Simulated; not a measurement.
# AlH₄OSb with the probe Mg2+: a probe moved round a molecule

A grid of calculations on AlH₄OSb (SMILES [OH][AlH][SbH2]) with the probe Mg2+, to see where the energy is lowest and how it rises around there.

Program: an electronic-structure code. Level of theory: RKS PBE-D4/def2-SVP. These are calculated values, not measurements.

**1. Where the work starts**

SMILES `[OH][AlH][SbH2]`, 7 atoms, charge 0, spin multiplicity 1.

Atoms are counted from 1 here; the program's logs count them from 0.

Bond lengths: O1–Al2 1.723 Å, O1–H4 0.970 Å, Al2–Sb3 2.672 Å, Al2–H5 1.597 Å, Sb3–H6 1.736 Å, Sb3–H7 1.737 Å. Angles: Al2–O1–H4 124.5°, O1–Al2–Sb3 122.5°, O1–Al2–H5 113.2°, Sb3–Al2–H5 124.2°, Al2–Sb3–H6 86.7°, Al2–Sb3–H7 88.3°, H6–Sb3–H7 90.5°.

Coordinates:

```tsv
atom	x (Å)	y (Å)	z (Å)
O1	-1.59421	-0.90991	-0.90579
Al2	-0.63359	0.46587	-0.51271
Sb3	1.92513	0.26575	0.23097
H4	-1.29617	-1.82930	-0.82356
H5	-1.40427	1.85062	-0.71293
H6	1.51150	1.29515	1.56666
H7	1.49160	-1.13817	1.15736
```

This geometry comes from a loose relaxation at PBE in a small basis, which is not shown.

**2. The minimum at this level**

File input.yaml:

```yaml
crystal:
  periodic: [false, false, false]
  atoms:
    - { symbol: O, position_ang: [-1.594206, -0.909907, -0.90579] }
    - { symbol: Al, position_ang: [-0.633588, 0.465868, -0.51271] }
    - { symbol: Sb, position_ang: [1.925133, 0.265745, 0.230966] }
    - { symbol: H, position_ang: [-1.296169, -1.829298, -0.823558] }
    - { symbol: H, position_ang: [-1.404274, 1.85062, -0.712933] }
    - { symbol: H, position_ang: [1.5115, 1.295152, 1.56666] }
    - { symbol: H, position_ang: [1.491604, -1.138171, 1.157363] }
basis:
  gaussian: { orbitals: def2-SVP }
hamiltonian:
  xc: pbe
  dispersion: d4
output:
  forces: true
relax:
  f_tol: 0.003
  max_steps: 120
```

Command:

```
dft run input.yaml --threads 1 --pin off --max-ram 2560MiB --backend cpu --events-out ev --progress --plain --runs-dir out
```

Log:

```text
Warning: RAYON_NUM_THREADS=1 ignored (pool sized by the plan → 1); use --threads N
The last accepted step is kept in <dir> (removed where the run ends without a failure and the disk answers)
Engine: dft, aarch64-unknown-linux-gnu
Functional definition: PBE
  parameter kappa = 0.804
  parameter beta = 0.06672455060314922
  exchange = pbe_x(kappa = kappa, mu = beta*pi^2/3)
  correlation = pbe_c(beta = beta)
884 factors; their error is unknown
mean field evaluation 1: about -15231.0966 eV, gradient 6.0e1 eV
mean field evaluation 2: about -15140.1096 eV, gradient 1.8e2 eV
mean field evaluation 4: about -15237.5892 eV, gradient 9.2e0 eV
mean field evaluation 8: about -15237.9360 eV, gradient 2.0e-1 eV
mean field evaluation 16: about -15237.9103 eV, gradient 1.0e-4 eV
mean field -15237.91034294 eV, -559.9828764764 hartree, gradient 1.8e-5 eV, S^2 0.000000; 0 other end points of the search recorded, 0 dependent functions left out
the calculation of the forces begins
reference -15237.91038103 eV, -559.9828778764 hartree; 24, 24 occupied and 54, 54 virtual orbitals, 884 factors
relax step   1: F+E_penalty+E_count = -15238.04210612 eV  Δ(F+E_penalty+E_count) = +0.000e0 eV  max|allowed force component| = 8.999e-3 eV/Å  Δτ_max = 0.0000 Å  (26 SCF iters, accepted)
these checks for a lower state are left out or cut short: starts, cluster_reference, orbital_swaps, neighbouring_geometries, increment
884 factors; their error is unknown
mean field -15237.91041016 eV, -559.9828789467 hartree, gradient 1.1e-5 eV, S^2 0.000000; 0 other end points of the search recorded, 0 dependent functions left out
the calculation of the forces begins
reference -15237.91044826 eV, -559.9828803470 hartree; 24, 24 occupied and 54, 54 virtual orbitals, 884 factors
relax step   2: F+E_penalty+E_count = -15238.04206994 eV  Δ(F+E_penalty+E_count) = +3.618e-5 eV  max|allowed force component| = 2.084e-2 eV/Å  Δτ_max = 0.0070 Å  (27 SCF iters, rejected (line search))
these checks for a lower state are left out or cut short: starts, cluster_reference, orbital_swaps, neighbouring_geometries, increment
884 factors; their error is unknown
mean field -15237.91041886 eV, -559.9828792665 hartree, gradient 1.2e-5 eV, S^2 0.000000; 0 other end points of the search recorded, 0 dependent functions left out
the calculation of the forces begins
reference -15237.91045696 eV, -559.9828806666 hartree; 24, 24 occupied and 54, 54 virtual orbitals, 884 factors
relax step   3: F+E_penalty+E_count = -15238.04213928 eV  Δ(F+E_penalty+E_count) = -3.316e-5 eV  max|allowed force component| = 4.717e-3 eV/Å  Δτ_max = 0.0034 Å  (21 SCF iters, accepted)
these checks for a lower state are left out or cut short: starts, cluster_reference, orbital_swaps, neighbouring_geometries, increment
884 factors; their error is unknown
mean field evaluation 32: about -15237.9352 eV, gradient 1.8e-1 eV
mean field -15237.91043351 eV, -559.9828798049 hartree, gradient 2.3e-5 eV, S^2 0.000000; 0 other end points of the search recorded, 0 dependent functions left out
the calculation of the forces begins
reference -15237.91047161 eV, -559.9828812049 hartree; 24, 24 occupied and 54, 54 virtual orbitals, 884 factors
relax step   4: F+E_penalty+E_count = -15238.04216365 eV  Δ(F+E_penalty+E_count) = -2.437e-5 eV  max|allowed force component| = 2.234e-2 eV/Å  Δτ_max = 0.0059 Å  (21 SCF iters, accepted)
these checks for a lower state are left out or cut short: starts, cluster_reference, orbital_swaps, neighbouring_geometries, increment
884 factors; their error is unknown
mean field -15237.91051015 eV, -559.9828826212 hartree, gradient 2.7e-5 eV, S^2 0.000000; 0 other end points of the search recorded, 0 dependent functions left out
the calculation of the forces begins
reference -15237.91054825 eV, -559.9828840214 hartree; 24, 24 occupied and 54, 54 virtual orbitals, 884 factors
relax step   5: F+E_penalty+E_count = -15238.04220768 eV  Δ(F+E_penalty+E_count) = -4.403e-5 eV  max|allowed force component| = 1.782e-2 eV/Å  Δτ_max = 0.0071 Å  (21 SCF iters, accepted)
these checks for a lower state are left out or cut short: starts, cluster_reference, orbital_swaps, neighbouring_geometries, increment
884 factors; their error is unknown
mean field -15237.91059005 eV, -559.9828855577 hartree, gradient 1.1e-5 eV, S^2 0.000000; 0 other end points of the search recorded, 0 dependent functions left out
the calculation of the forces begins
reference -15237.91062817 eV, -559.9828869583 hartree; 24, 24 occupied and 54, 54 virtual orbitals, 884 factors
relax step   6: F+E_penalty+E_count = -15238.04225489 eV  Δ(F+E_penalty+E_count) = -4.720e-5 eV  max|allowed force component| = 1.605e-2 eV/Å  Δτ_max = 0.0126 Å  (27 SCF iters, accepted)
these checks for a lower state are left out or cut short: starts, cluster_reference, orbital_swaps, neighbouring_geometries, increment
884 factors; their error is unknown
mean field -15237.91061656 eV, -559.9828865319 hartree, gradient 1.2e-5 eV, S^2 0.000000; 0 other end points of the search recorded, 0 dependent functions left out
the calculation of the forces begins
reference -15237.91065470 eV, -559.9828879333 hartree; 24, 24 occupied and 54, 54 virtual orbitals, 884 factors
relax step   7: F+E_penalty+E_count = -15238.04227506 eV  Δ(F+E_penalty+E_count) = -2.018e-5 eV  max|allowed force component| = 1.616e-2 eV/Å  Δτ_max = 0.0170 Å  (27 SCF iters, accepted)
these checks for a lower state are left out or cut short: starts, cluster_reference, orbital_swaps, neighbouring_geometries, increment
884 factors; their error is unknown
mean field -15237.91066555 eV, -559.9828883321 hartree, gradient 1.4e-5 eV, S^2 0.000000; 0 other end points of the search recorded, 0 dependent functions left out
the calculation of the forces begins
reference -15237.91070369 eV, -559.9828897339 hartree; 24, 24 occupied and 54, 54 virtual orbitals, 884 factors
relax step   8: F+E_penalty+E_count = -15238.04233690 eV  Δ(F+E_penalty+E_count) = -6.184e-5 eV  max|allowed force component| = 1.637e-2 eV/Å  Δτ_max = 0.0104 Å  (21 SCF iters, accepted)
these checks for a lower state are left out or cut short: starts, cluster_reference, orbital_swaps, neighbouring_geometries, increment
884 factors; their error is unknown
mean field evaluation 64: about -15237.9353 eV, gradient 3.0e-1 eV
mean field -15237.91069854 eV, -559.9828895443 hartree, gradient 1.1e-5 eV, S^2 0.000000; 0 other end points of the search recorded, 0 dependent functions left out
the calculation of the forces begins
reference -15237.91073670 eV, -559.9828909470 hartree; 24, 24 occupied and 54, 54 virtual orbitals, 884 factors
relax step   9: F+E_penalty+E_count = -15238.04239405 eV  Δ(F+E_penalty+E_count) = -5.716e-5 eV  max|allowed force component| = 1.685e-2 eV/Å  Δτ_max = 0.0116 Å  (27 SCF iters, accepted)
these checks for a lower state are left out or cut short: starts, cluster_reference, orbital_swaps, neighbouring_geometries, increment
884 factors; their error is unknown
mean field -15237.91067047 eV, -559.9828885129 hartree, gradient 1.1e-5 eV, S^2 0.000000; 0 other end points of the search recorded, 0 dependent functions left out
the calculation of the forces begins
reference -15237.91070867 eV, -559.9828899166 hartree; 24, 24 occupied and 54, 54 virtual orbitals, 884 factors
relax step  10: F+E_penalty+E_count = -15238.04242467 eV  Δ(F+E_penalty+E_count) = -3.062e-5 eV  max|allowed force component| = 1.741e-2 eV/Å  Δτ_max = 0.0153 Å  (27 SCF iters, accepted)
these checks for a lower state are left out or cut short: starts, cluster_reference, orbital_swaps, neighbouring_geometries, increment
884 factors; their error is unknown
mean field -15237.91071143 eV, -559.9828900183 hartree, gradient 7.1e-6 eV, S^2 0.000000; 0 other end points of the search recorded, 0 dependent functions left out
the calculation of the forces begins
reference -15237.91074965 eV, -559.9828914228 hartree; 24, 24 occupied and 54, 54 virtual orbitals, 884 factors
relax step  11: F+E_penalty+E_count = -15238.04244611 eV  Δ(F+E_penalty+E_count) = -2.144e-5 eV  max|allowed force component| = 1.724e-2 eV/Å  Δτ_max = 0.0062 Å  (22 SCF iters, accepted)
these checks for a lower state are left out or cut short: starts, cluster_reference, orbital_swaps, neighbouring_geometries, increment
884 factors; their error is unknown
mean field -15237.91071974 eV, -559.9828903235 hartree, gradient 3.8e-5 eV, S^2 0.000000; 0 other end points of the search recorded, 0 dependent functions left out
the calculation of the forces begins
reference -15237.91075795 eV, -559.9828917279 hartree; 24, 24 occupied and 54, 54 virtual orbitals, 884 factors
relax step  12: F+E_penalty+E_count = -15238.04245296 eV  Δ(F+E_penalty+E_count) = -6.849e-6 eV  max|allowed force component| = 1.379e-2 eV/Å  Δτ_max = 0.0007 Å  (18 SCF iters, accepted)
these checks for a lower state are left out or cut short: starts, cluster_reference, orbital_swaps, neighbouring_geometries, increment
884 factors; their error is unknown
mean field -15237.91072311 eV, -559.9828904476 hartree, gradient 7.7e-5 eV, S^2 0.000000; 0 other end points of the search recorded, 0 dependent functions left out
the calculation of the forces begins
reference -15237.91076133 eV, -559.9828918520 hartree; 24, 24 occupied and 54, 54 virtual orbitals, 884 factors
relax step  13: F+E_penalty+E_count = -15238.04245851 eV  Δ(F+E_penalty+E_count) = -5.551e-6 eV  max|allowed force component| = 1.711e-3 eV/Å  Δτ_max = 0.0017 Å  (18 SCF iters, accepted)
884 factors; their error is unknown
mean field evaluation 96: about -15236.9023 eV, gradient 1.5e1 eV
mean field -15237.91072311 eV, -559.9828904476 hartree, gradient 7.7e-5 eV, S^2 0.000000; 1 other end points of the search recorded, 0 dependent functions left out
the calculation of the forces begins
reference -15237.91076133 eV, -559.9828918520 hartree; 24, 24 occupied and 54, 54 virtual orbitals, 884 factors
Total energy: -15238.04249673 eV, -559.9877330385 hartree
Atom 0 at    -1.596917    -0.905358    -0.878960 Å, force    -0.000236     0.001711    -0.000151 eV/Å
Atom 1 at    -0.628197     0.476324    -0.527616 Å, force     0.000302    -0.001545     0.000015 eV/Å
Atom 2 at     1.926549     0.300210     0.237436 Å, force    -0.000055     0.000091     0.000153 eV/Å
Atom 3 at    -1.301067    -1.822310    -0.765177 Å, force     0.000459    -0.000643     0.000364 eV/Å
Atom 4 at    -1.389126     1.858790    -0.770170 Å, force    -0.000503     0.000510    -0.000204 eV/Å
Atom 5 at     1.461504     1.251628     1.614308 Å, force    -0.000071    -0.000139    -0.000053 eV/Å
Atom 6 at     1.527254    -1.159275     1.090179 Å, force     0.000104     0.000014    -0.000123 eV/Å
Dipole moment:     0.152995    -0.222820     0.013870 e Å
```

It took 30 s on 1 thread of Arm Neoverse V1, shared host; peak memory 0.14 GiB.

Along the way:

```tsv
step	energy from step 1 (eV)	largest force component (eV/Å)
1	0.0000	0.0090
2	0.0000	0.0208
3	0.0000	0.0047
4	-0.0001	0.0223
5	-0.0001	0.0178
6	-0.0001	0.0161
7	-0.0002	0.0162
8	-0.0002	0.0164
9	-0.0003	0.0169
10	-0.0003	0.0174
11	-0.0003	0.0172
12	-0.0003	0.0138
13	-0.0004	0.0017
```

Distances of close pairs at the start and the end, largest changes first:

```tsv
bond	before (Å)	after (Å)	change (Å)
Al2–H5	1.597	1.597	-0.001
Sb3–H6	1.736	1.737	+0.001
Al2–Sb3	2.672	2.673	+0.001
O1–Al2	1.723	1.724	+0.000
O1–H4	0.970	0.970	+0.000
Sb3–H7	1.737	1.737	-0.000
```

(Continued in part 2 of 2.)
